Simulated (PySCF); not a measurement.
# C5MnN5 (-3): ligand-field states

What do calculations give for the ligand-field states of C5MnN5 (-3)?

Programs: PySCF 2.14.0, with routines of our own; each step states its level. All values are computed. Atoms count from 0.

## (1) The system as given

11 atoms, charge -3, states of the metal's open shell are computed; geometry from: model geometry, bond lengths from ionic radii.

## (2) Ligand-field states: state-averaged CASSCF in water

The job: settings as JSON, then the geometry in Å.

```
{"job": {"kind": "lf", "basis": {"metal": "x2c-TZVPall", "ligand": "x2c-SVPall"}, "nevpt": true, "solvent": "water"}, "charge": -3, "metal": "Mn", "open_shell": "d5"}
Mn     0.000000     0.000000     0.000000
C      0.000000     0.000000     2.010000
N      0.000000     0.000000     3.175000
C      1.979464     0.000000    -0.349033
N      3.126765     0.000000    -0.551333
C     -1.979464     0.000000    -0.349033
N     -3.126765     0.000000    -0.551333
C      0.000000     1.979464    -0.349033
N      0.000000     3.126765    -0.551333
C     -0.000000    -1.979464    -0.349033
N     -0.000000    -3.126765    -0.551333
```

Method: state-averaged CASSCF of the metal d shell, SC-NEVPT2 on the averaged canonical orbitals, state-interaction spin-orbit coupling.

Command:

```
OMP_NUM_THREADS=1 python lf_run.py task.json out
```

One launch serves the whole session: the jobs run in the order shown.

The log of the run:

```text
basis functions 188, electrons 93, active (5e, 5o)
stage 1: DIIS on the effective Fock matrix, level shift 0.30
cycle   1  E = -1610.4916720416  dE = -1.610e+03  max|g| = 3.222e+00
cycle   2  E = -1616.2102706778  dE = -5.719e+00  max|g| = 1.337e+00
cycle   3  E = -1616.1904348493  dE =  1.984e-02  max|g| = 1.741e+00
cycle   4  E = -1618.5789683763  dE = -2.389e+00  max|g| = 3.984e-01
cycle   5  E = -1618.8441131253  dE = -2.651e-01  max|g| = 1.569e-01
cycle   6  E = -1618.8895283394  dE = -4.542e-02  max|g| = 7.602e-02
cycle   7  E = -1618.9037274157  dE = -1.420e-02  max|g| = 4.460e-02
cycle   8  E = -1618.9083617462  dE = -4.634e-03  max|g| = 2.433e-02
cycle   9  E = -1618.9099752430  dE = -1.613e-03  max|g| = 1.120e-02
cycle  10  E = -1618.9103195706  dE = -3.443e-04  max|g| = 6.551e-03
cycle  11  E = -1618.9104092755  dE = -8.970e-05  max|g| = 4.747e-03
cycle  12  E = -1618.9104406059  dE = -3.133e-05  max|g| = 3.054e-03
cycle  13  E = -1618.9104501779  dE = -9.572e-06  max|g| = 3.194e-03
cycle  14  E = -1618.9104543482  dE = -4.170e-06  max|g| = 2.500e-03
cycle  15  E = -1618.9104562823  dE = -1.934e-06  max|g| = 1.912e-03
cycle  16  E = -1618.9104574545  dE = -1.172e-06  max|g| = 1.353e-03
cycle  17  E = -1618.9104580296  dE = -5.750e-07  max|g| = 9.667e-04
cycle  18  E = -1618.9104584012  dE = -3.716e-07  max|g| = 6.435e-04
cycle  19  E = -1618.9104585384  dE = -1.372e-07  max|g| = 4.015e-04
cycle  20  E = -1618.9104585964  dE = -5.804e-08  max|g| = 2.642e-04
cycle  21  E = -1618.9104586174  dE = -2.101e-08  max|g| = 1.772e-04
cycle  22  E = -1618.9104586294  dE = -1.198e-08  max|g| = 8.662e-05
cycle  23  E = -1618.9104586335  dE = -4.077e-09  max|g| = 5.103e-05
cycle  24  E = -1618.9104586353  dE = -1.821e-09  max|g| = 3.210e-05
cycle  25  E = -1618.9104586364  dE = -1.136e-09  max|g| = 1.966e-05
cycle  26  E = -1618.9104586369  dE = -4.945e-10  max|g| = 1.434e-05
cycle  27  E = -1618.9104586371  dE = -2.037e-10  max|g| = 1.206e-05
cycle  28  E = -1618.9104586372  dE = -7.162e-11  max|g| = 9.988e-06
converged average energy = -1618.9104586372

 mult deg   label        CASSCF/cm-1   NEVPT2/cm-1
   4   1   4A2                 0.0           0.0
   6   1   6A1             -6838.1        3781.3
   4   2   4E               4327.1        4636.9
   2   2   2E               9108.1        7034.2
   2   1   2B2             10122.5        8307.0
   2   1   2A2             12803.0       12162.3
   4   1   4B1             12109.7       13162.4
   2   1   2B2             14682.3       13800.6
   2   1   2B1             15014.4       14520.5
   2   2   2E              18111.1       17926.3
   2   1   2A1             18926.6       18195.4
   2   2   2E              21028.3       19820.1
   2   2   2E              23345.6       23095.6
   4   2   4E              17267.4       23353.6
   4   1   4B2             19356.6       26065.2
   4   1   4A1             19295.4       27157.6
   4   1   4A1             19626.1       27333.0
   2   1   2A2             27982.0       27916.2
   4   2   4E              23422.3       29497.1
   4   1   4B1             23372.9       29576.6
   2   1   2A1             28497.6       29780.0
   4   1   4B2             25175.8       30165.4
   2   1   2B1             28286.3       31297.0
   4   1   4A1             25630.3       31502.5
   2   1   2B1             31385.5       33925.3
   2   1   2A1             30236.4       34623.7
   2   2   2E              30610.2       34971.6
   2   1   2B2             31210.0       35853.5
   4   2   4E              29601.9       36392.8
   2   1   2A1             33740.6       36523.8
   2   2   2E              33729.5       37978.3
   2   1   2B1             34181.2       39045.0
   2   1   2A2             36817.0       39834.5
   4   1   4A2             34623.4       39926.1
   2   1   2A1             38003.7       41012.3
   2   1   2B2             38117.6       41484.7
   4   2   4E              38696.8       42615.5
   2   2   2E              39551.6       43160.6
   2   2   2E              40979.2       43882.8
   2   1   2B2             41715.3       44443.4
   2   1   2B1             39841.3       44593.3
   4   1   4B2             39591.1       44599.2
   2   1   2A1             45479.2       47132.9
   2   2   2E              43252.9       48472.2
   2   1   2B2             49007.9       49113.7
   2   1   2A2             44643.5       49808.1
   2   2   2E              45454.0       50171.8
   2   1   2B1             47363.6       51314.3
   2   2   2E              48366.2       51588.6
   2   1   2A1             50448.3       52363.5
   2   1   2A2             48737.3       52394.9
   2   1   2B1             52082.7       56364.5
   2   2   2E              52560.1       57348.4
   2   1   2A1             56362.4       57515.1
   4   1   4B1             49445.0       58070.3
   4   1   4A2             48028.6       59023.7
   2   1   2B2             55639.0       60604.0
   2   2   2E              59037.3       61490.4
   4   2   4E              54640.0       64702.2
   2   2   2E              62993.2       68633.6

spin-orbit levels / cm-1
      0.00  x2  4A2 0.99
      2.31  x2  4A2 0.99
   3744.23  x2  6A1 0.93 4E 0.07
   3792.10  x2  6A1 0.95 4E 0.05
   3816.00  x2  6A1 0.95 4E 0.04
   4558.75  x2  4E 0.99
   4661.50  x2  4E 0.96 6A1 0.03
   4742.58  x2  4E 0.94 6A1 0.05
   4838.27  x2  4E 0.93 6A1 0.07
   6909.90  x2  2E 0.97
   7196.31  x2  2E 1.00
   8421.96  x2  2B2 0.96
  12192.05  x2  2A2 1.00
  13174.13  x2  4B1 0.95 2B2 0.04
  13188.49  x2  4B1 1.00
  13864.84  x2  2B2 0.95 4B1 0.04
  14557.19  x2  2B1 1.00
  17899.75  x2  2E 1.00
  17988.79  x2  2E 0.81 2A1 0.18
  18288.47  x2  2A1 0.81 2E 0.18
  19738.52  x2  2E 0.99
  19983.93  x2  2E 1.00
  23067.22  x2  2E 1.00
  23217.50  x2  2E 0.99
  23281.40  x2  4E 1.00
  23363.52  x2  4E 0.99
  23434.81  x2  4E 1.00
  23500.36  x2  4E 1.00
  26103.55  x2  4B2 1.00
  26108.86  x2  4B2 1.00
```

Wall time 21 s (1 thread of Arm Neoverse V2, shared host); peak memory 0.48 GiB.

Warnings kept with the result: strongly covalent, metal-shell active space is small for this complex.

In short:

| quantity | value |
| --- | --- |
| spin-orbit constant ζ | 285 cm⁻¹ |

Powder susceptibility:

```csv
T (K),χT (cm³ K/mol),μ(eff)
2,1.806,3.80
5,1.912,3.91
10,1.929,3.93
20,1.934,3.93
30,1.935,3.93
50,1.938,3.94
75,1.941,3.94
100,1.944,3.94
150,1.949,3.95
200,1.955,3.95
250,1.961,3.96
300,1.967,3.97
```

## (3) Ligand-field states: state-averaged CASSCF (apical angle at 90°) in water

The job: settings as JSON, then the geometry in Å.

```
{"job": {"kind": "lf", "basis": {"metal": "x2c-TZVPall", "ligand": "x2c-SVPall"}, "nevpt": true, "solvent": "water", "reuse": true}, "charge": -3, "metal": "Mn", "open_shell": "d5"}
Mn     0.000000     0.000000     0.000000
C      0.000000     0.000000     2.010000
N      0.000000     0.000000     3.175000
C      2.010000     0.000000     0.000000
N      3.175000     0.000000     0.000000
C     -2.010000     0.000000     0.000000
N     -3.175000     0.000000     0.000000
C      0.000000     2.010000     0.000000
N      0.000000     3.175000     0.000000
C     -0.000000    -2.010000     0.000000
N     -0.000000    -3.175000     0.000000
```

With the program's defaults for keys left out, this is: state-averaged CASSCF of the metal d shell, SC-NEVPT2 on the averaged canonical orbitals, state-interaction spin-orbit coupling.

The log of the run:

```text
basis functions 188, electrons 93, active (5e, 5o)
start from the orbitals of the previous structure
stage 1: DIIS on the effective Fock matrix, level shift 0.30
cycle   1  E = -1607.1426758829  dE = -1.607e+03  max|g| = 3.103e+00
cycle   2  E = -1617.1293926471  dE = -9.987e+00  max|g| = 9.199e-01
cycle   3  E = -1618.0510718877  dE = -9.217e-01  max|g| = 8.176e-01
cycle   4  E = -1618.7264469677  dE = -6.754e-01  max|g| = 2.344e-01
cycle   5  E = -1618.8516304970  dE = -1.252e-01  max|g| = 7.187e-02
cycle   6  E = -1618.8822724565  dE = -3.064e-02  max|g| = 4.783e-02
cycle   7  E = -1618.8859775139  dE = -3.705e-03  max|g| = 3.719e-02
cycle   8  E = -1618.8910862974  dE = -5.109e-03  max|g| = 2.304e-02
cycle   9  E = -1618.8932191174  dE = -2.133e-03  max|g| = 1.532e-02
cycle  10  E = -1618.8936324961  dE = -4.134e-04  max|g| = 1.017e-02
cycle  11  E = -1618.8938070790  dE = -1.746e-04  max|g| = 6.016e-03
cycle  12  E = -1618.8938618501  dE = -5.477e-05  max|g| = 3.310e-03
cycle  13  E = -1618.8938849839  dE = -2.313e-05  max|g| = 1.684e-03
cycle  14  E = -1618.8938938580  dE = -8.874e-06  max|g| = 1.032e-03
cycle  15  E = -1618.8938971494  dE = -3.291e-06  max|g| = 6.604e-04
cycle  16  E = -1618.8938982788  dE = -1.129e-06  max|g| = 4.914e-04
cycle  17  E = -1618.8938987543  dE = -4.755e-07  max|g| = 3.261e-04
cycle  18  E = -1618.8938990344  dE = -2.801e-07  max|g| = 2.472e-04
cycle  19  E = -1618.8938992205  dE = -1.861e-07  max|g| = 1.896e-04
cycle  20  E = -1618.8938992616  dE = -4.103e-08  max|g| = 1.340e-04
cycle  21  E = -1618.8938992813  dE = -1.972e-08  max|g| = 1.144e-04
cycle  22  E = -1618.8938992922  dE = -1.095e-08  max|g| = 7.936e-05
cycle  23  E = -1618.8938992981  dE = -5.830e-09  max|g| = 4.641e-05
cycle  24  E = -1618.8938993004  dE = -2.310e-09  max|g| = 4.229e-05
cycle  25  E = -1618.8938993012  dE = -8.445e-10  max|g| = 3.466e-05
cycle  26  E = -1618.8938993020  dE = -7.483e-10  max|g| = 2.188e-05
cycle  27  E = -1618.8938993021  dE = -1.546e-10  max|g| = 1.423e-05
cycle  28  E = -1618.8938993023  dE = -1.385e-10  max|g| = 1.524e-05
cycle  29  E = -1618.8938993024  dE = -1.835e-10  max|g| = 1.033e-05
cycle  30  E = -1618.8938993025  dE = -6.730e-11  max|g| = 8.231e-06
converged average energy = -1618.8938993025

 mult deg   label        CASSCF/cm-1   NEVPT2/cm-1
   4   1   4A2                 0.0           0.0
   4   2   4E               3820.0        4012.9
   2   2   2E               7070.7        4407.4
   6   1   6A1             -6104.8        4454.1
   2   1   2B2              7162.8        4637.0
   2   1   2A2             13007.1       12395.1
   2   1   2B2             15026.5       14148.6
   2   1   2B1             15151.5       14671.0
   4   1   4B1             13722.2       15158.1
   2   2   2E              17655.9       17436.0
   2   1   2A1             19285.7       18493.5
   2   2   2E              20535.9       19318.2
   4   2   4E              16207.0       21412.6
   4   1   4B2             19332.1       25342.4
   2   2   2E              25397.7       25448.9
   4   1   4A1             19930.9       27827.9
   4   1   4A1             20509.7       28155.4
   2   1   2A1             28644.1       29005.8
   2   1   2A2             29676.7       29952.0
   4   2   4E              23846.7       30154.6
   4   1   4B1             24458.6       30486.3
   4   1   4B2             25845.3       30805.5
   4   1   4A1             26168.3       32092.2
   2   1   2B1             31470.3       32242.6
   2   1   2B1             28358.9       32916.6
   2   2   2E              29496.0       33068.9
   2   1   2A1             30883.3       35832.0
   2   2   2E              33330.5       36544.0
   2   1   2B2             32284.0       37232.0
   2   1   2A1             34471.2       37613.6
   4   2   4E              31788.7       38465.0
   2   1   2B1             34482.9       38883.4
   2   1   2A2             36703.2       39155.2
   4   1   4A2             35748.3       40960.7
   2   1   2A1             38571.3       41126.6
   2   1   2B2             38484.6       41425.9
   2   2   2E              40165.8       43827.7
   2   2   2E              41261.4       44271.0
   2   1   2B2             41982.1       44423.7
   4   2   4E              40288.7       44638.5
   2   1   2B1             40744.8       45314.4
   4   1   4B2             41329.9       46846.1
   2   1   2A1             45807.6       47595.0
   2   1   2B2             50190.9       50435.2
   2   2   2E              45103.3       50700.7
   2   1   2A2             46222.9       51408.1
   2   2   2E              47239.0       51767.4
   2   1   2A1             51645.1       52295.1
   2   2   2E              49318.1       53120.7
   2   1   2A2             49570.8       53184.4
   2   1   2B1             50282.4       54695.5
   2   1   2B1             52863.4       56848.9
   4   1   4B1             49390.5       57582.6
   2   2   2E              53791.6       58615.8
   2   1   2A1             57517.4       60151.1
   4   1   4A2             49311.5       60311.3
   2   1   2B2             57871.6       62784.1
   2   2   2E              61420.1       63769.5
   4   2   4E              56858.4       67009.7
   2   2   2E              63739.6       67604.3

spin-orbit levels / cm-1
      0.00  x2  4A2 0.99
      5.40  x2  4A2 0.99
   3802.07  x2  4E 0.64 2B2 0.20 6A1 0.09
   3919.22  x2  4E 0.96 6A1 0.04
   3977.13  x2  4E 0.95 6A1 0.04
   4004.87  x2  4E 0.80 6A1 0.18
   4279.42  x2  2E 0.71 6A1 0.14 4E 0.10
   4552.70  x2  6A1 0.65 2E 0.32 4E 0.03
   4588.99  x2  6A1 0.73 2E 0.12 2B2 0.08
   4611.57  x2  2E 0.67 6A1 0.27 4E 0.06
   4616.79  x2  6A1 0.80 4E 0.18
   4990.81  x2  2B2 0.65 4E 0.21 2E 0.07
  12428.84  x2  2A2 1.00
  14166.88  x2  2B2 0.98
  14711.90  x2  2B1 1.00
  15172.28  x2  4B1 0.99
  15218.36  x2  4B1 0.98
  17420.30  x2  2E 0.99
  17558.07  x2  2E 0.98
  18546.30  x2  2A1 0.98
  19270.00  x2  2E 0.99
  19457.19  x2  2E 1.00
  21331.32  x2  4E 1.00
  21423.13  x2  4E 1.00
  21505.53  x2  4E 1.00
  21581.24  x2  4E 1.00
  25329.52  x2  4B2 0.58 2E 0.42
  25384.59  x2  4B2 0.98
  25455.47  x2  2E 0.58 4B2 0.42
  25605.33  x2  2E 0.98
```

It took 17 s on 1 thread of Arm Neoverse V2, shared host; peak memory 0.55 GiB.

Warnings kept with the result: strongly covalent, metal-shell active space is small for this complex.

In short:

```
             quantity     value
spin-orbit constant ζ  288 cm⁻¹
```

Powder susceptibility:

| T (K) | χT (cm³ K/mol) | μ(eff) |
| --- | --- | --- |
| 2 | 1.510 | 3.48 |
| 20 | 1.921 | 3.92 |
| 100 | 1.945 | 3.94 |
| 300 | 1.971 | 3.97 |

## (4) Ligand-field states: state-averaged CASSCF (apical angle at 95°) in water

The job: settings as JSON, then the geometry in Å.

```
{"job": {"kind": "lf", "basis": {"metal": "x2c-TZVPall", "ligand": "x2c-SVPall"}, "nevpt": true, "solvent": "water", "reuse": true}, "charge": -3, "metal": "Mn", "open_shell": "d5"}
Mn     0.000000     0.000000     0.000000
C      0.000000     0.000000     2.010000
N      0.000000     0.000000     3.175000
C      2.002351     0.000000    -0.175183
N      3.162918     0.000000    -0.276719
C     -2.002351     0.000000    -0.175183
N     -3.162918     0.000000    -0.276719
C      0.000000     2.002351    -0.175183
N      0.000000     3.162918    -0.276719
C     -0.000000    -2.002351    -0.175183
N     -0.000000    -3.162918    -0.276719
```

Method: state-averaged CASSCF of the metal d shell, SC-NEVPT2 on the averaged canonical orbitals, state-interaction spin-orbit coupling.

The log of the run:

```text
basis functions 188, electrons 93, active (5e, 5o)
start from the orbitals of the previous structure
stage 1: DIIS on the effective Fock matrix, level shift 0.30
cycle   1  E = -1613.1844682114  dE = -1.613e+03  max|g| = 2.400e+00
cycle   2  E = -1618.3742363461  dE = -5.190e+00  max|g| = 6.865e-01
cycle   3  E = -1618.8186161602  dE = -4.444e-01  max|g| = 2.444e-01
cycle   4  E = -1618.8575895041  dE = -3.897e-02  max|g| = 1.847e-01
cycle   5  E = -1618.8938179070  dE = -3.623e-02  max|g| = 8.697e-02
cycle   6  E = -1618.9025101234  dE = -8.692e-03  max|g| = 2.961e-02
cycle   7  E = -1618.9036850708  dE = -1.175e-03  max|g| = 3.176e-02
cycle   8  E = -1618.9042869028  dE = -6.018e-04  max|g| = 1.294e-02
cycle   9  E = -1618.9048101317  dE = -5.232e-04  max|g| = 9.006e-03
cycle  10  E = -1618.9050123296  dE = -2.022e-04  max|g| = 4.799e-03
cycle  11  E = -1618.9050817277  dE = -6.940e-05  max|g| = 2.650e-03
cycle  12  E = -1618.9050989982  dE = -1.727e-05  max|g| = 2.261e-03
cycle  13  E = -1618.9051055021  dE = -6.504e-06  max|g| = 2.106e-03
cycle  14  E = -1618.9051113098  dE = -5.808e-06  max|g| = 1.860e-03
cycle  15  E = -1618.9051150530  dE = -3.743e-06  max|g| = 1.281e-03
cycle  16  E = -1618.9051171628  dE = -2.110e-06  max|g| = 9.856e-04
cycle  17  E = -1618.9051183640  dE = -1.201e-06  max|g| = 6.704e-04
cycle  18  E = -1618.9051188335  dE = -4.694e-07  max|g| = 4.794e-04
cycle  19  E = -1618.9051190693  dE = -2.358e-07  max|g| = 4.081e-04
cycle  20  E = -1618.9051192091  dE = -1.397e-07  max|g| = 2.201e-04
cycle  21  E = -1618.9051192676  dE = -5.857e-08  max|g| = 1.410e-04
cycle  22  E = -1618.9051192860  dE = -1.834e-08  max|g| = 1.038e-04
cycle  23  E = -1618.9051192945  dE = -8.501e-09  max|g| = 7.725e-05
cycle  24  E = -1618.9051192998  dE = -5.318e-09  max|g| = 5.404e-05
cycle  25  E = -1618.9051193016  dE = -1.866e-09  max|g| = 5.031e-05
cycle  26  E = -1618.9051193028  dE = -1.194e-09  max|g| = 4.401e-05
cycle  27  E = -1618.9051193035  dE = -6.348e-10  max|g| = 3.998e-05
cycle  28  E = -1618.9051193039  dE = -4.350e-10  max|g| = 3.567e-05
cycle  29  E = -1618.9051193043  dE = -3.834e-10  max|g| = 3.026e-05
cycle  30  E = -1618.9051193045  dE = -2.490e-10  max|g| = 3.039e-05
cycle  31  E = -1618.9051193050  dE = -4.557e-10  max|g| = 2.463e-05
cycle  32  E = -1618.9051193052  dE = -2.381e-10  max|g| = 2.239e-05
cycle  33  E = -1618.9051193054  dE = -1.723e-10  max|g| = 1.986e-05
cycle  34  E = -1618.9051193056  dE = -2.185e-10  max|g| = 1.425e-05
cycle  35  E = -1618.9051193058  dE = -1.346e-10  max|g| = 8.573e-06
converged average energy = -1618.9051193058

 mult deg   label        CASSCF/cm-1   NEVPT2/cm-1
   4   1   4A2                 0.0           0.0
   4   2   4E               3970.0        4192.9
   6   1   6A1             -6335.7        4255.0
   2   2   2E               7937.4        5541.5
   2   1   2B2              8366.3        6139.9
   2   1   2A2             12911.3       12285.2
   2   1   2B2             14884.5       14005.0
   4   1   4B1             12992.2       14240.8
   2   1   2B1             15105.4       14616.2
   2   2   2E              17801.1       17556.4
   2   1   2A1             19132.9       18365.7
   2   2   2E              20772.7       19533.5
   4   2   4E              16767.1       22358.8
   2   2   2E              24488.6       24383.4
   4   1   4B2             19492.8       25850.6
   4   1   4A1             19752.4       27643.3
   4   1   4A1             20213.3       27882.8
   2   1   2A2             28932.3       29040.2
   2   1   2A1             28563.5       29155.8
   4   2   4E              23747.2       29975.1
   4   1   4B1             24074.8       30203.0
   4   1   4B2             25655.5       30617.3
   4   1   4A1             26040.6       31946.4
   2   1   2B1             31253.7       32236.8
   2   1   2B1             28632.1       32907.3
   2   2   2E              30060.4       34006.8
   2   1   2A1             30656.9       35359.4
   2   1   2B2             31894.9       36689.7
   2   1   2A1             34220.8       37282.0
   2   2   2E              33601.4       37302.9
   4   2   4E              30983.8       37732.5
   2   1   2B1             34348.5       39099.5
   2   1   2A2             36888.0       39624.4
   4   1   4A2             35378.4       40615.8
   2   1   2A1             38388.2       41181.8
   2   1   2B2             38448.5       41630.7
   2   2   2E              40005.8       43633.7
   4   2   4E              39687.2       43827.7
   2   2   2E              41218.5       44105.7
   2   1   2B2             41988.5       44543.8
   2   1   2B1             40471.7       45121.8
   4   1   4B2             40617.0       45904.3
   2   1   2A1             45775.1       47522.6
   2   1   2B2             49754.7       49900.3
   2   2   2E              44412.8       49911.0
   2   1   2A2             45634.8       50819.1
   2   2   2E              46597.8       51249.0
   2   1   2A1             51215.0       52368.8
   2   2   2E              48947.5       52404.4
   2   1   2A2             49349.9       52983.7
   2   1   2B1             49241.8       53568.2
   2   1   2B1             52667.4       56704.3
   4   1   4B1             49664.5       58073.9
   2   2   2E              53417.3       58197.2
   2   1   2A1             57075.5       59073.5
   4   1   4A2             48945.8       59961.2
   2   1   2B2             57015.4       61888.9
   2   2   2E              60502.7       62817.2
   4   2   4E              56180.8       66317.0
   2   2   2E              63602.3       68209.1

spin-orbit levels / cm-1
      0.00  x2  4A2 0.99
      1.34  x2  4A2 0.99
   4004.87  x2  4E 0.52 6A1 0.46
   4054.97  x2  4E 0.75 6A1 0.24
   4073.95  x2  4E 0.54 6A1 0.45
   4136.52  x2  4E 0.94 6A1 0.06
   4427.66  x2  6A1 0.69 4E 0.30
   4480.21  x2  6A1 0.59 4E 0.39
   4567.73  x2  4E 0.50 6A1 0.49
   5402.63  x2  2E 0.92 2B2 0.06
   5711.84  x2  2E 1.00
   6321.21  x2  2B2 0.90 2E 0.07 4E 0.03
  12314.55  x2  2A2 1.00
  13972.62  x2  2B2 0.82 4B1 0.18
  14260.00  x2  4B1 0.99
  14346.01  x2  4B1 0.82 2B2 0.18
  14652.81  x2  2B1 1.00
  17532.06  x2  2E 1.00
  17663.62  x2  2E 0.97
  18419.00  x2  2A1 0.97
  19471.24  x2  2E 0.99
  19675.18  x2  2E 1.00
  22277.04  x2  4E 1.00
  22365.02  x2  4E 1.00
  22443.94  x2  4E 1.00
  22516.75  x2  4E 1.00
  24335.41  x2  2E 1.00
  24526.19  x2  2E 1.00
  25889.33  x2  4B2 1.00
  25894.08  x2  4B2 1.00
```

Wall time 19 s (1 thread of Arm Neoverse V2, shared host); peak memory 0.58 GiB.

Warnings kept with the result: strongly covalent, metal-shell active space is small for this complex.

From this job:

```csv
quantity,value
spin-orbit constant ζ,287 cm⁻¹
```

Powder susceptibility:

| T (K) | χT (cm³ K/mol) | μ(eff) |
| --- | --- | --- |
| 2 | 1.867 | 3.86 |
| 20 | 1.934 | 3.93 |
| 100 | 1.946 | 3.94 |
| 300 | 1.971 | 3.97 |

(Part 1 of 2 ends here.)
